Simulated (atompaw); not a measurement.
**Pseudopotential generation for W: PAW (atompaw), PBEsol**

Aim: build the potential from the settings below, then test how well it stands in for the atom: scattering, ghost states and the plane-wave cutoff that it needs.

Program: atompaw 4.2.0.5. Reference atom: PBEsol, scalar-relativistic, spherical and spin-unpolarised. All values are calculated.

### 1 The atom and the settings

The settings as typed:

* element: tungsten (W, Z = 74)
* type: PAW
* frozen core: [Kr] 4d10 4f14 5s2
* valence charge: 12
* reference configuration: 5p6 5d4 6s1 6p0 (charge +1)
* partial waves: 6s (bound): rc 2.40 bohr; 6s channel at -0.6 Ry: rc 2.40 bohr; 5p (bound): rc 1.95 bohr; 6p (bound, empty): rc 1.85 bohr; 5d (bound): rc 2.40 bohr; 5d channel at 0.2 Ry: rc 2.40 bohr
* local potential: vpsmatchnc scheme with l = 3 at 0 Ry, radius 2.25 bohr
* core correction: smooth core density matched at 1.95 bohr
* augmentation charge: besselshape compensation charge, radius 2.10 bohr; PAW radius 2.40 bohr; waves and projectors: custom polynom gramschmidtortho

An earlier all-electron run gives the scale for the radii.

All-electron outer shells of the reference configuration (PBEsol, scalar-relativistic, ld1.x):

```csv
shell,level (eV),outermost node (bohr),outermost maximum (bohr)
5s,-86.62,0.53,0.96
5p,-50.75,0.57,1.09
4f,-40.74,–,0.43
6s,-12.22,1.28,2.58
5d,-11.77,0.63,1.49
6p,-6.78,1.52,3.31
```

### 2 The generation run

W.input

```
W 74
GGA-PBESOL scalarrelativistic loggrid 2001 logderivrange -6 5 276
6 6 5 4 0 0
6 0 1
6 1 0
5 2 4
0 0 0
c
c
c
c
c
v
c
c
c
v
v
c
c
v
c
2
2.40 2.10 2.25 1.95
y
-0.6
n
n
y
0.2
n
custom polynom gramschmidtortho besselshape
3 0 vpsmatchnc
2.40
2.40
1.95
1.85
2.40
2.40
PWSCFOUT
UPFDX 0.0125d0 UPFXMIN -7.d0 UPFZMESH 74.d0
END
```

The run is started by

```
$ atompaw < W.input > W.log
```

The output, the file W (summary file):

```text
 Completed calculations for W (AE)

 Exchange-correlation type: GGA, Perdew-Burke-Ernzerhof modified (PBEsol)

 Radial integration grid is logarithmic 
 r0 =   9.2376146E-05 h =   6.8358348E-03   n =      2001 rmax =   8.0000000E+01

 Scalar relativistic calculation

 AEatom converged in  37 iterations
   nz     =  74.00
   delta  =       2.149578243273E-15

 All Electron Orbital energies:         
  n  l      occupancy      energy
  1  0      2.0000000E+00 -5.1066961E+03
  2  0      2.0000000E+00 -8.8187832E+02
  3  0      2.0000000E+00 -2.0351041E+02
  4  0      2.0000000E+00 -4.2397729E+01
  5  0      2.0000000E+00 -6.3662072E+00
  6  0      1.0000000E+00 -8.9852840E-01
  2  1      6.0000000E+00 -7.7134333E+02
  3  1      6.0000000E+00 -1.7078397E+02
  4  1      6.0000000E+00 -3.1663017E+01
  5  1      6.0000000E+00 -3.7302308E+00
  6  1      0.0000000E+00 -4.9826494E-01
  3  2      1.0000000E+01 -1.3314374E+02
  4  2      1.0000000E+01 -1.8063876E+01
  5  2      4.0000000E+00 -8.6544530E-01
  4  3      1.4000000E+01 -2.9944412E+00

 Total energy
   Total                    :   -32274.87837957901138

 ---
 Completed calculations for W (SC)

 Exchange-correlation type: GGA, Perdew-Burke-Ernzerhof modified (PBEsol)

 Radial integration grid is logarithmic 
 r0 =   9.2376146E-05 h =   6.8358348E-03   n =      2001 rmax =   8.0000000E+01

 Scalar relativistic calculation

 SCatom converged in   4 iterations
   nz     =  74.00
   delta  =       8.149308234331E-16

 Valence Electron Orbital energies:         
  n  l      occupancy      energy
   6  0      1.0000000E+00 -8.9852840E-01
   5  1      6.0000000E+00 -3.7302308E+00
   6  1      0.0000000E+00 -4.9826494E-01
   5  2      4.0000000E+00 -8.6544530E-01

 Total energy
   Total                    :   -32274.87837957852025
   Valence                  :     -709.47606161077374

 PAW parameters: 
       lmax =            2
         rc =    2.4158281401668655     
        irc =         1489
   rc_shape =    2.1071152793133718     
    rc_vloc =    2.2561979879152894     
    rc_core =    1.9544762204653581     
   Vloc: VPS match (norm-conservation) with l= 3;e=   0.0000E+00
   Projector type: polynomial pseudization + Gram-Schmidt ortho.
   Bessel compensation charge shape zeroed at   2.1071E+00

 Number of basis functions     6
 No.   n  nodes  l      Energy         Cp coeff         Occ
  1    6    5    0   -0.8985284E+00  0.1000000E+01  0.1000000E+01
  2  999    6    0   -0.6000000E+00  0.1026988E-01  0.0000000E+00
  3    5    3    1   -0.3730231E+01  0.1000000E+01  0.6000000E+01
  4    6    4    1   -0.4982649E+00 -0.2469947E+00  0.0000000E+00
  5    5    2    2   -0.8654453E+00  0.1000000E+01  0.4000000E+01
  6  999    3    2    0.2000000E+00  0.5244024E+00  0.0000000E+00

 Eigenvalues of overlap operator (in the basis of projectors):
    1        7.49957820E-02
    2        5.13326373E+00
    3        5.53586141E+00
    4        2.45375046E+01
    5        8.43576959E+01
    6        3.59148123E+02

 Orbital leakage outside PAW augmentation regions
   orb  is_core?  %out_of_sphere
   1 0    T           0.00
   2 0    T           0.00
   3 0    T           0.00
   4 0    T           0.00
   5 0    T           0.25
   6 0    F          68.87
   2 1    T           0.00
   3 1    T           0.00
   4 1    T           0.00
   5 1    F           1.59
   6 1    F          89.05
   3 2    T          -0.00
   4 2    T           0.00
   5 2    F          24.70
   4 3    T           0.06

 Summary of PAW energies
   Total valence energy     :   -709.47606559183328
   Smooth energy            :     27.81102464048087
   One center               :   -737.28709023231420
   Smooth kinetic           :     26.88032324401684
   Vloc energy              :    -10.49025052598337
   Smooth exch-corr         :    -10.05875601920312
   One-center xc            :   -625.43804259340584
```

Run time: 16 s. Hardware: 1 thread, shared host.

All-electron and pseudo partial waves u(r) = r·R(r), from the program's wave files:

| r (bohr) | 5d AE | 5d PS | 6s AE | 6s PS |
| --- | --- | --- | --- | --- |
| 0.092 | 0.2062 | 0.0004 | -0.0195 | -0.0216 |
| 0.185 | 0.0870 | 0.0034 | -0.1007 | -0.0418 |
| 0.277 | -0.2010 | 0.0112 | 0.1281 | -0.0589 |
| 0.369 | -0.3337 | 0.0258 | 0.2018 | -0.0717 |
| 0.462 | -0.2913 | 0.0490 | 0.0977 | -0.0791 |
| 0.554 | -0.1498 | 0.0811 | -0.0662 | -0.0800 |
| 0.646 | 0.0266 | 0.1224 | -0.2089 | -0.0737 |
| 0.738 | 0.2007 | 0.1723 | -0.2974 | -0.0598 |
| 0.831 | 0.3561 | 0.2303 | -0.3280 | -0.0378 |
| 0.923 | 0.4827 | 0.2931 | -0.3088 | -0.0084 |
| 1.015 | 0.5818 | 0.3590 | -0.2536 | 0.0282 |
| 1.108 | 0.6561 | 0.4259 | -0.1737 | 0.0718 |
| 1.200 | 0.7076 | 0.4897 | -0.0814 | 0.1205 |
| 1.292 | 0.7407 | 0.5482 | 0.0160 | 0.1735 |
| 1.385 | 0.7589 | 0.5995 | 0.1139 | 0.2301 |
| 1.477 | 0.7650 | 0.6407 | 0.2060 | 0.2876 |
| 1.569 | 0.7618 | 0.6708 | 0.2909 | 0.3449 |
| 1.662 | 0.7512 | 0.6896 | 0.3681 | 0.4013 |
| 1.754 | 0.7353 | 0.6969 | 0.4351 | 0.4540 |
| 1.846 | 0.7154 | 0.6938 | 0.4927 | 0.5024 |
| 1.938 | 0.6926 | 0.6821 | 0.5412 | 0.5456 |
| 2.031 | 0.6675 | 0.6634 | 0.5814 | 0.5830 |
| 2.123 | 0.6415 | 0.6403 | 0.6130 | 0.6135 |
| 2.215 | 0.6147 | 0.6145 | 0.6372 | 0.6373 |
| 2.308 | 0.5873 | 0.5872 | 0.6548 | 0.6548 |
| 2.400 | 0.5602 | 0.5602 | 0.6661 | 0.6661 |

### 3 Logarithmic derivatives

Taken from the files of the generation run. The phase is arctan(r·u′/u) with u = r·R, unwrapped, with energies in Ry. A pole is an energy at which the radial function vanishes at the test radius. The pseudo phase is shifted by a multiple of π to meet the all-electron one at the reference energy. Levels narrower than the energy grid can be missing from the poles. The last column is the largest difference on the grid between −1 and +1 Ry.

| channel | radius (bohr) | reference (Ry) | poles AE | poles PS | window around the reference with phases within 0.05 rad (Ry) | largest difference near zero (rad) |
| --- | --- | --- | --- | --- | --- | --- |
| s | 2.42 | -0.90 | 2.68 | 2.62 | below 4.6 | 0.000 |
| p | 2.42 | -0.50 | -3.56, 4.66 | -3.56, 4.42 | the whole range | 0.001 |
| d | 2.42 | -0.87 | -0.00 | -0.00 | below 3.4 | 0.000 |

Phases (rad) along the scan:

| E (Ry) | p AE | p PS | d AE | d PS |
| --- | --- | --- | --- | --- |
| -6.00 | 1.364 | 1.364 | 1.388 | 1.388 |
| -5.52 | 1.346 | 1.346 | 1.378 | 1.378 |
| -5.04 | 1.319 | 1.319 | 1.367 | 1.367 |
| -4.56 | 1.265 | 1.265 | 1.353 | 1.353 |
| -4.08 | 1.024 | 1.024 | 1.336 | 1.336 |
| -3.60 | -1.535 | -1.535 | 1.313 | 1.313 |
| -3.12 | -1.720 | -1.720 | 1.282 | 1.282 |
| -2.64 | -1.782 | -1.782 | 1.236 | 1.236 |
| -2.16 | -1.829 | -1.829 | 1.154 | 1.154 |
| -1.68 | -1.880 | -1.880 | 0.966 | 0.966 |
| -1.20 | -1.946 | -1.946 | 0.204 | 0.204 |
| -0.72 | -2.047 | -2.047 | -1.159 | -1.159 |
| -0.24 | -2.224 | -2.224 | -1.497 | -1.497 |
| 0.24 | -2.590 | -2.590 | -1.625 | -1.625 |
| 0.72 | -3.313 | -3.314 | -1.706 | -1.706 |
| 1.20 | -3.976 | -3.978 | -1.778 | -1.778 |
| 1.68 | -4.294 | -4.296 | -1.861 | -1.861 |
| 2.16 | -4.450 | -4.453 | -1.979 | -1.981 |
| 2.64 | -4.541 | -4.545 | -2.194 | -2.201 |
| 3.12 | -4.601 | -4.606 | -2.685 | -2.714 |
| 3.60 | -4.644 | -4.651 | -3.568 | -3.617 |
| 4.08 | -4.678 | -4.689 | -4.126 | -4.156 |
| 4.56 | -4.707 | -4.722 | -4.361 | -4.381 |

### 4 Cutoff and ghost test in a Bessel basis

A separate test, outside the generator: the pseudo-atom's Hamiltonian at the reference potential is diagonalised in spherical Bessel functions j_l(qr) that vanish at 20 bohr, with q² up to the cutoff.

All-electron valence levels (Ry): 6s -0.8985, 5p -3.7302, 6p -0.4983, 5d -0.8654. The lowest levels of each channel (Ry) by cutoff; the last column sums, over occupied levels, occupation times the distance from the level at 400 Ry. A positive value at high cutoff is not a bound level.

| cutoff (Ry) | s #1 | s #2 | p #1 | p #2 | d #1 | f #1 | Σ f·Δε (mRy) |
| --- | --- | --- | --- | --- | --- | --- | --- |
| 8 | -7.3419 | -0.8964 | -3.2592 | -0.4336 | -0.7226 | -0.0603 | 3399.9 |
| 10 | -7.6336 | -0.8981 | -3.4971 | -0.4611 | -0.8152 | -0.0604 | 1600.0 |
| 12 | -7.7271 | -0.8982 | -3.6346 | -0.4801 | -0.8537 | -0.0604 | 621.2 |
| 18 | -7.7626 | -0.8985 | -3.7266 | -0.4971 | -0.8644 | -0.0604 | 26.1 |
| 21 | -7.7640 | -0.8985 | -3.7287 | -0.4980 | -0.8646 | -0.0604 | 12.9 |
| 25 | -7.7650 | -0.8985 | -3.7288 | -0.4981 | -0.8650 | -0.0604 | 10.3 |
| 30 | -7.7668 | -0.8985 | -3.7295 | -0.4981 | -0.8654 | -0.0604 | 4.7 |
| 40 | -7.7721 | -0.8985 | -3.7301 | -0.4982 | -0.8654 | -0.0605 | 0.7 |
| 45 | -7.7737 | -0.8985 | -3.7302 | -0.4983 | -0.8654 | -0.0605 | 0.5 |
| 50 | -7.7752 | -0.8985 | -3.7302 | -0.4983 | -0.8654 | -0.0605 | 0.4 |
| 400 | -7.7762 | -0.8985 | -3.7302 | -0.4983 | -0.8655 | -0.0605 | 0.0 |

The sum stays within 10 mRy from 30 Ry and within 1 mRy from 40 Ry. The sum leaves out empty levels, which can need more. Ghost test: ghost state, bound below the all-electron valence or empty levels of the same l: s at -105.8 eV.

### 5 What came out

| quantity | value |
| --- | --- |
| cutoffs for 10 and 1 mRy, occupied levels | 30 Ry and 40 Ry |
| bound ghosts | s at -105.80 eV |
| largest phase difference near zero energy, channels read | 0.001 rad |
| lowest eigenvalue of the overlap (Bessel basis) | 0.285 (s) |
| share of valence orbitals outside the PAW sphere | 6s 69 %, 5p 2 %, 6p 89 %, 5d 25 % |
| UPF file | written |

It has a bound ghost (s), a state that the atom doesn't have, and that rules the file out. The potential is soft on the atom at that tolerance: the looser tolerance needs 30 Ry. The slowest occupied level is 5p: taken alone it needs 30 Ry to come within 1 mRy, against 21 Ry for 5d. Near zero energy the phases of the channels with partial waves agree within 0.001 rad. Note that the frozen 4f shell (-41 eV) lies hardly deeper, if at all, than the valence 5p shell (-51 eV).
